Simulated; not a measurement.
# Alloy of AlN and ScN (18 of 48 Al sites exchanged), 96 atoms

Aim: relax the alloy cell and compare the gap by PBEsol and HSE06.

Method: density functional theory, PAW datasets, plane waves.

## Step 1: Starting point

96 atoms (30 Al, 18 Sc, 48 N); a = 10.000 Å, b = 11.547 Å, c = 9.564 Å, α = 90.00°, β = 90.00°, γ = 90.00°. All atoms were shaken off their sites by about 0.02 Å along each axis.

The runs, in order: (2) PBEsol cell relaxation at the single k point (½, ½, ½), on 7 threads; (3) HSE06 single point at the Γ point alone, on 7 threads.

## Step 2: Relaxing cell and atoms with PBEsol

The input, in.yaml:

```yaml
crystal:
  lattice:
    - [10.000110, 0.000000, 0.000000]
    - [0.000000, 11.547132, 0.000000]
    - [0.000000, 0.000000, 9.564027]
  atoms:
    - { symbol: Al, position: [0.168115, 0.082921, 0.235993] }
    - { symbol: Al, position: [0.164154, 0.084324, 0.739186] }
    - { symbol: Al, position: [0.000131, 0.333468, 0.238010] }
    - { symbol: Al, position: [0.500610, 0.085100, 0.238679] }
    - { symbol: Al, position: [0.499747, 0.082781, 0.741174] }
    - { symbol: Al, position: [0.168744, 0.584167, 0.238016] }
    - { symbol: Al, position: [0.999053, 0.832116, 0.236606] }
    - { symbol: Al, position: [0.998506, 0.830675, 0.737471] }
    - { symbol: Al, position: [0.831154, 0.083934, 0.240337] }
    - { symbol: Al, position: [0.833915, 0.084186, 0.737355] }
    - { symbol: Al, position: [0.332862, 0.832937, 0.239686] }
    - { symbol: Al, position: [0.828344, 0.583185, 0.236145] }
    - { symbol: Al, position: [0.667980, 0.834213, 0.240796] }
    - { symbol: Al, position: [0.666966, 0.832226, 0.732710] }
    - { symbol: Al, position: [0.003313, 0.166615, 0.485619] }
    - { symbol: Al, position: [0.996093, 0.167663, 0.989419] }
    - { symbol: Al, position: [0.331518, 0.167622, 0.486623] }
    - { symbol: Al, position: [0.334445, 0.166571, 0.989940] }
    - { symbol: Al, position: [0.168668, 0.415247, 0.989160] }
    - { symbol: Al, position: [0.998127, 0.666086, 0.985078] }
    - { symbol: Al, position: [0.665408, 0.167878, 0.485307] }
    - { symbol: Al, position: [0.666381, 0.167479, 0.985044] }
    - { symbol: Al, position: [0.167141, 0.914690, 0.487934] }
    - { symbol: Al, position: [0.167440, 0.916664, 0.987576] }
    - { symbol: Al, position: [0.836258, 0.417751, 0.988539] }
    - { symbol: Al, position: [0.661360, 0.667529, 0.987334] }
    - { symbol: Al, position: [0.498117, 0.915453, 0.487681] }
    - { symbol: Al, position: [0.501062, 0.918540, 0.987810] }
    - { symbol: Al, position: [0.833260, 0.917145, 0.487041] }
    - { symbol: Al, position: [0.832780, 0.918544, 0.987256] }
    - { symbol: Sc, position: [0.001128, 0.333548, 0.736635] }
    - { symbol: Sc, position: [0.333460, 0.334093, 0.238591] }
    - { symbol: Sc, position: [0.332471, 0.332549, 0.737962] }
    - { symbol: Sc, position: [0.165879, 0.582923, 0.734716] }
    - { symbol: Sc, position: [0.668158, 0.334337, 0.239076] }
    - { symbol: Sc, position: [0.664556, 0.336164, 0.735941] }
    - { symbol: Sc, position: [0.501499, 0.583124, 0.236901] }
    - { symbol: Sc, position: [0.495023, 0.585421, 0.738720] }
    - { symbol: Sc, position: [0.334479, 0.831814, 0.737860] }
    - { symbol: Sc, position: [0.832335, 0.583891, 0.739601] }
    - { symbol: Sc, position: [0.162437, 0.414355, 0.485802] }
    - { symbol: Sc, position: [0.999292, 0.666792, 0.485557] }
    - { symbol: Sc, position: [0.497153, 0.417614, 0.484686] }
    - { symbol: Sc, position: [0.500215, 0.413479, 0.987443] }
    - { symbol: Sc, position: [0.334145, 0.669399, 0.490087] }
    - { symbol: Sc, position: [0.334588, 0.664780, 0.986596] }
    - { symbol: Sc, position: [0.832199, 0.416161, 0.486607] }
    - { symbol: Sc, position: [0.667601, 0.665822, 0.489342] }
    - { symbol: N, position: [0.998060, 0.167011, 0.203237] }
    - { symbol: N, position: [0.999849, 0.169819, 0.700414] }
    - { symbol: N, position: [0.335042, 0.164320, 0.201269] }
    - { symbol: N, position: [0.333797, 0.167430, 0.700666] }
    - { symbol: N, position: [0.167469, 0.419495, 0.202268] }
    - { symbol: N, position: [0.166226, 0.416454, 0.703551] }
    - { symbol: N, position: [0.997636, 0.667367, 0.203629] }
    - { symbol: N, position: [0.999358, 0.664249, 0.699865] }
    - { symbol: N, position: [0.665322, 0.164902, 0.203260] }
    - { symbol: N, position: [0.668657, 0.168659, 0.701867] }
    - { symbol: N, position: [0.501973, 0.415921, 0.200911] }
    - { symbol: N, position: [0.503296, 0.417740, 0.698981] }
    - { symbol: N, position: [0.332973, 0.666690, 0.201707] }
    - { symbol: N, position: [0.331930, 0.666499, 0.698473] }
    - { symbol: N, position: [0.166298, 0.916905, 0.200902] }
    - { symbol: N, position: [0.167550, 0.915087, 0.702140] }
    - { symbol: N, position: [0.830617, 0.418044, 0.202201] }
    - { symbol: N, position: [0.833611, 0.413079, 0.698987] }
    - { symbol: N, position: [0.666964, 0.665650, 0.202884] }
    - { symbol: N, position: [0.664233, 0.667034, 0.697557] }
    - { symbol: N, position: [0.500125, 0.915409, 0.197359] }
    - { symbol: N, position: [0.499017, 0.917645, 0.704238] }
    - { symbol: N, position: [0.830004, 0.915707, 0.201781] }
    - { symbol: N, position: [0.831529, 0.916963, 0.702552] }
    - { symbol: N, position: [0.168371, 0.082476, 0.450760] }
    - { symbol: N, position: [0.170282, 0.084159, 0.949438] }
    - { symbol: N, position: [0.999503, 0.335625, 0.450270] }
    - { symbol: N, position: [0.996666, 0.334987, 0.953200] }
    - { symbol: N, position: [0.502131, 0.083979, 0.452058] }
    - { symbol: N, position: [0.502082, 0.084819, 0.948312] }
    - { symbol: N, position: [0.331693, 0.333039, 0.446960] }
    - { symbol: N, position: [0.329642, 0.331608, 0.950977] }
    - { symbol: N, position: [0.169578, 0.583256, 0.451576] }
    - { symbol: N, position: [0.170060, 0.582767, 0.951104] }
    - { symbol: N, position: [0.997642, 0.835841, 0.453077] }
    - { symbol: N, position: [0.003755, 0.834640, 0.947704] }
    - { symbol: N, position: [0.834352, 0.082941, 0.451353] }
    - { symbol: N, position: [0.833543, 0.083061, 0.949930] }
    - { symbol: N, position: [0.666173, 0.334703, 0.456050] }
    - { symbol: N, position: [0.663373, 0.331416, 0.950829] }
    - { symbol: N, position: [0.497472, 0.581940, 0.448627] }
    - { symbol: N, position: [0.502180, 0.582957, 0.952983] }
    - { symbol: N, position: [0.329985, 0.832120, 0.449995] }
    - { symbol: N, position: [0.333118, 0.834647, 0.947057] }
    - { symbol: N, position: [0.833756, 0.584764, 0.452788] }
    - { symbol: N, position: [0.832758, 0.585252, 0.949943] }
    - { symbol: N, position: [0.667886, 0.832769, 0.451103] }
    - { symbol: N, position: [0.666579, 0.835971, 0.949117] }
kpoints:
  mp_grid: { grid: [1, 1, 1], shift: [0.5, 0.5, 0.5] }
hamiltonian:
  xc: pbesol
scf:
  occupations: { method: fermi_dirac, width: 0.01 }
relax:
  f_tol: 0.03
  max_steps: 80
  escape_saddle: false
  adjacent_minimum: "off"
  cell: { fix: [alpha, beta, gamma] }
output:
  forces: true
  eigenvalues: true
  populations: true
```

Log:

```text
Pseudopotentials: kind: paw
Functional definition: PBEsol
  exchange = pbesol_x
  correlation = pbesol_c
Crystal: 96 atoms, lattice volume = 1104.383 Å³
Basis set: ecut = 420 eV, 21521 PW (Γ), exchange–correlation on 144×160×128 points (8 copies of the dense FFT grid, shifted against one another)
Bands: 360, of which v1, the nominal top of the filled ones, is band 264 counted from 1 (263 counted from 0)
Symmetry: 1 space group operations
Space group: P1 (ITA 1), of the structure as read, at distance tolerance 1.0e-4 Å
k-points: 1
Non-local potential: Al, projectors of the file, l = 0: 2, l = 1: 2, l = 2: 1
Non-local potential: Sc, projectors of the file, l = 0: 3, l = 1: 2, l = 2: 3, l = 3: 1
Non-local potential: N, projectors of the file, l = 0: 2, l = 1: 2, l = 2: 1
PAW form: soft (Blöchl's): semilocal exchange-correlation on the pseudo side does not see the compensation charge
PAW frozen core: Al, regenerated for the run's functional, and the local potential with it (the file was generated under x = pbe(κ = 0.804, μ = 0.2195149727645171), c = pbe(β = 0.06672455060314922))
PAW frozen core: Sc, regenerated for the run's functional, and the local potential with it (the file was generated under x = pbe(κ = 0.804, μ = 0.2195149727645171), c = pbe(β = 0.06672455060314922))
PAW frozen core: N, regenerated for the run's functional, and the local potential with it (the file was generated under x = pbe(κ = 0.804, μ = 0.2195149727645171), c = pbe(β = 0.06672455060314922))
PAW one-centre angular grid: Al, 110 points (default); XC on 64 Gauss nodes
PAW one-centre angular grid: Sc, 590 points (default); XC on 64 Gauss nodes
PAW one-centre angular grid: N, 110 points (default); XC on 64 Gauss nodes
Initial density: superposition of atomic densities (neutral atoms: chi_scale 0, normalization atom), corrected by the library's trained network
Initial wavefunctions: pseudopotential atomic-orbital guess
Functional: x = pbesol(κ = 0.804, μ = 0.12345679012345678), c = pbesol(β = 0.046)
SCF iter   1: F=—  HF=-72043.476379 eV  |F-HF|=—  |Δ(HF+E_count)|=         —  Δρ=1.08e-2  dr2=1.41e0  ethr=1.77e-3  ⟨swp⟩=7.0  Hψ=1476  notcnv=0  defer=69
preconditioner: auto → Resta (q_TF=auto, 2.413 Å⁻¹)  ε∞=5.3  [insulator: Δε(μ)=3.576 eV  Ē_g=10.542 eV  σ=0.010 eV  W_gap=1.00  n_scr=268 (ndim 8)  ℏωp=21.9 eV  f_vac=0.000  D(μ)=0.00/eV (n_scr^D=0)  ε∞_Penn≈5.3]
SCF iter   2: F=—  HF=-72043.104050 eV  |F-HF|=—  |Δ(HF+E_count)|=   3.72e-1  Δρ=2.72e-3  dr2=8.62e-2  ethr=2.67e-4  ⟨swp⟩=2.0  Hψ=569  notcnv=0  defer=92
SCF iter   3: F=—  HF=-72043.086985 eV  |F-HF|=—  |Δ(HF+E_count)|=   1.71e-2  Δρ=1.23e-3  dr2=1.94e-2  ethr=1.63e-5  ⟨swp⟩=4.0  Hψ=423  notcnv=0  defer=92
SCF iter   4: F=—  HF=-72043.083828 eV  |F-HF|=—  |Δ(HF+E_count)|=   3.16e-3  Δρ=4.79e-4  dr2=2.34e-3  ethr=3.68e-6  ⟨swp⟩=3.0  Hψ=419  notcnv=0  defer=92
SCF iter   5: F=—  HF=-72043.083574 eV  |F-HF|=—  |Δ(HF+E_count)|=   2.54e-4  Δρ=1.64e-4  dr2=3.58e-4  ethr=4.44e-7  ⟨swp⟩=2.0  Hψ=420  notcnv=0  defer=92
SCF iter   6: F=—  HF=-72043.083532 eV  |F-HF|=—  |Δ(HF+E_count)|=   4.13e-5  Δρ=4.80e-5  dr2=2.54e-5  ethr=6.78e-8  ⟨swp⟩=2.0  Hψ=419  notcnv=0  defer=92
SCF iter   7: F=—  HF=-72043.081799 eV  |F-HF|=—  |Δ(HF+E_count)|=   1.73e-3  Δρ=3.08e-5  dr2=1.08e-5  ethr=4.81e-9  ⟨swp⟩=2.0  Hψ=605  notcnv=0  defer=92
SCF iter   8: F=—  HF=-72043.081798 eV  |F-HF|=—  |Δ(HF+E_count)|=   1.67e-6  Δρ=6.65e-6  dr2=4.10e-7  ethr=2.05e-9  ⟨swp⟩=2.0  Hψ=460  notcnv=0  defer=92
SCF iter   9: F=-72043.081798 eV  HF=-72043.081798 eV  |F-HF|=6.57e-8  |Δ(HF+E_count)|=   9.05e-8  Δρ=2.77e-6  dr2=9.10e-8  ethr=1.89e-11  ⟨swp⟩=12.0  Hψ=1719  notcnv=0
SCF 1 converged in 9 iterations: F = -72043.081798 eV  dr2 = 9.10e-8
relax step   1: F+E_penalty+E_count = -72043.08179757 eV  Δ(F+E_penalty+E_count) = +0.000e0 eV  max|allowed force component| = 3.858e0 eV/Å  Δτ_max = 0.0000 Å  P = +3.149 GPa  Ω = 1104.383 Å³  fix = [alpha, beta, gamma]  reactions: alpha +0.106, beta -0.094, gamma -0.139 GPa/rad  (9 SCF iters, dr2 threshold 1.00e-7 eV, accepted)
[... 1 line left out ...]
relax step   2: F+E_penalty+E_count = -72052.53406290 eV  Δ(F+E_penalty+E_count) = -9.452e0 eV  max|allowed force component| = 1.601e0 eV/Å  Δτ_max = 0.1948 Å  P = -1.571 GPa  Ω = 1116.590 Å³  energy of the carried Pulay correction = -3.242e-2 eV  fix = [alpha, beta, gamma]  reactions: alpha +0.018, beta -0.054, gamma -0.126 GPa/rad  (8 SCF iters, dr2 threshold 9.60e-6 eV, accepted)
[... 2 lines left out ...]
relax step   5: F+E_penalty+E_count = -72055.63628862 eV  Δ(F+E_penalty+E_count) = -2.981e-2 eV  max|allowed force component| = 4.351e-2 eV/Å  Δτ_max = 0.0301 Å  P = -0.056 GPa  Ω = 1113.123 Å³  energy of the carried Pulay correction = -2.325e-2 eV  fix = [alpha, beta, gamma]  reactions: alpha -0.096, beta +0.005, gamma -0.232 GPa/rad  (6 SCF iters, dr2 threshold 1.53e-6 eV, accepted)
[... 3 lines left out ...]
relax step   9: F+E_penalty+E_count = -72055.68580080 eV  Δ(F+E_penalty+E_count) = -2.291e-3 eV  max|allowed force component| = 4.173e-3 eV/Å  Δτ_max = 0.0000 Å  P = +0.003 GPa  Ω = 1114.155 Å³  fix = [alpha, beta, gamma]  reactions: alpha -0.096, beta +0.007, gamma -0.235 GPa/rad  stress off target by 3.06e-2 GPa on what of the cell is left free  SCF on the basis re-selected at this cell (its ene [...]
SCF converged after 8 iterations
Free energy (F): -72055.685801 eV
Harris-Foulkes:  -72055.685801 eV  (|F-HF|=0.00e0)
Internal energy: -72055.685801 eV  (E = F + TS)
E sigma→0 (E₀):  -72055.685801 eV
Fermi energy:    9.397712 eV
--- Per-component energies (eV) ---
  E_band       = -2095.367619
  E_kinetic    = 11855.495210
  E_local      = -31560.961463  (includes V_loc(G=0)·N_el)
  E_nonlocal   = 3960.577499
  E_hartree    = 11853.701719
  E_xc         = -5984.014988
  E_vxc        = -6949.312786  (∫ρ·V_xc dr)
  E_paw        = -36297.087960  (= ΣΔE_a)
  E_vpaw       = -3108.574209  (= ΣTr[D̂ρ^β])
  E_aug_tail   = 0.004692  (compensation charges beyond the density's cutoff)
  E_ewald      = -25887.645876
  E_core_change = 4.245365  (= ΣΔE_core)
  E_smearing   = -0.000000  (= −TS)
  E_closure    = 0.000000  (closes the sum)
  Σ components = -72055.685801   (vs F -72055.685801, Δ=0.00e0)
--- Forces (eV/Å), atoms counted from 1 ---
  atom   1  Al     0.00164758    -0.00081743    -0.00056122
  atom   2  Al     0.00085061    -0.00162442     0.00031214
  atom   3  Al     0.00071684    -0.00293005    -0.00174726
[... 3 atoms left out ...]
  atom   7  Al    -0.00019412     0.00391559    -0.00085078
[... 9 atoms left out ...]
  atom  17  Al     0.00002263    -0.00388200     0.00117899
[... 2 atoms left out ...]
  atom  20  Al     0.00129261     0.00275331    -0.00184487
[... 26 atoms left out ...]
  atom  47  Sc     0.00061640    -0.00290574    -0.00157536
[... 8 atoms left out ...]
  atom  56  N     -0.00052346    -0.00296740     0.00200210
[... 3 atoms left out ...]
  atom  60  N      0.00019196    -0.00117321    -0.00417274
[... 7 atoms left out ...]
  atom  68  N     -0.00034758    -0.00171265     0.00339349
[... 28 atoms left out ...]
  max |Σ_I F_I| component: 3.28e-5 eV/Å
--- Stress (GPa, compression-positive) ---
       -0.012535       0.235288      -0.006572
        0.235288      -0.010073       0.096255
       -0.006573       0.096256       0.030639
  P = ⅓ Tr σ = 0.0027 GPa (0.027 kbar)
--- Band table (eV) ---
[... 1 line left out ...]
--- Relaxed structure (7 steps of the walk, 7 accepted, 2 SCFs on fresh bases) ---
  F+E_penalty+E_count = -72055.68580080 eV   max|allowed force component| = 4.173e-3 eV/Å   (the final SCF, on the basis selected at the relaxed cell)
  cell:  # Å, volume = 1114.1552 Å³
    - [9.806844890203593, -2.4493681231771737e-112, -1.4253311893519833e-144]
    - [-2.8282865923393928e-112, 11.522819614508338, 2.8282865923393928e-112]
    - [-1.3631756029588156e-144, 2.3425565181788816e-112, 9.859562131951163]
  atoms:
    - { symbol: Al, position: [0.1630373497387712, 0.07845817757916529, 0.2463756073836106] }
    - { symbol: Al, position: [0.15937963757204057, 0.07720720926501053, 0.7462440336568017] }
[... 94 atoms left out; the next input holds them all, rounded ...]
--- Löwdin populations: 96 sites ---
  site symbol       q [e]
     0     Al      1.9572
     1     Al      1.9987
[... 94 atoms left out ...]
  spilling = 0.005666 (of n_electrons = 528.000000)
```

Wall time 77 s (7 threads, shared host); peak memory 2.6 GiB.

Step by step (solves on a freshly chosen basis count as rows, and their energies jump a little):

```tsv
accepted step	energy change (eV)	largest force component (eV/Å)	SCF cycles	pressure (GPa)
1	0.000	3.858	9	3.15
2	-9.452	1.601	8	-1.57
3	-12.205	0.480	7	-0.14
4	-12.525	0.157	6	0.03
5	-12.554	0.043	6	-0.06
6	-12.556	0.006	6	0.00
7	-12.603	0.005	6	0.07
8	-12.602	0.004	6	0.00
9	-12.604	0.004	8	0.00
```

Largest shifts, less the median shift:

```tsv
atom	shift (Å)	dx	dy	dz
N95	0.327	0.017	0.277	-0.173
N52	0.327	-0.016	-0.308	-0.109
N75	0.312	-0.020	-0.275	-0.147
N57	0.309	0.021	-0.267	-0.153
N51	0.306	-0.022	-0.269	-0.143
N83	0.300	0.002	0.227	-0.196
N91	0.296	0.023	0.292	-0.037
N87	0.287	-0.001	-0.263	-0.115
```

|  | before | after | change |
| --- | --- | --- | --- |
| a (Å) | 10.000 | 9.807 | -1.93 % |
| b (Å) | 11.547 | 11.523 | -0.21 % |
| c (Å) | 9.564 | 9.860 | +3.09 % |
| volume (Å³/atom) | 11.504 | 11.606 | +0.88 % |

Bonds in the relaxed cell, counted within a distance cut:

```tsv
pair	count	mean (Å)	spread (Å)	least	most
Al–N	120	1.917	0.024	1.862	1.970
N–Sc	72	2.069	0.046	2.005	2.226
```

Top filled level 7.710 eV, lowest empty level 11.083 eV: 3.37 eV apart at the single k point (½, ½, ½).

(Part 1 of 2 ends here.)
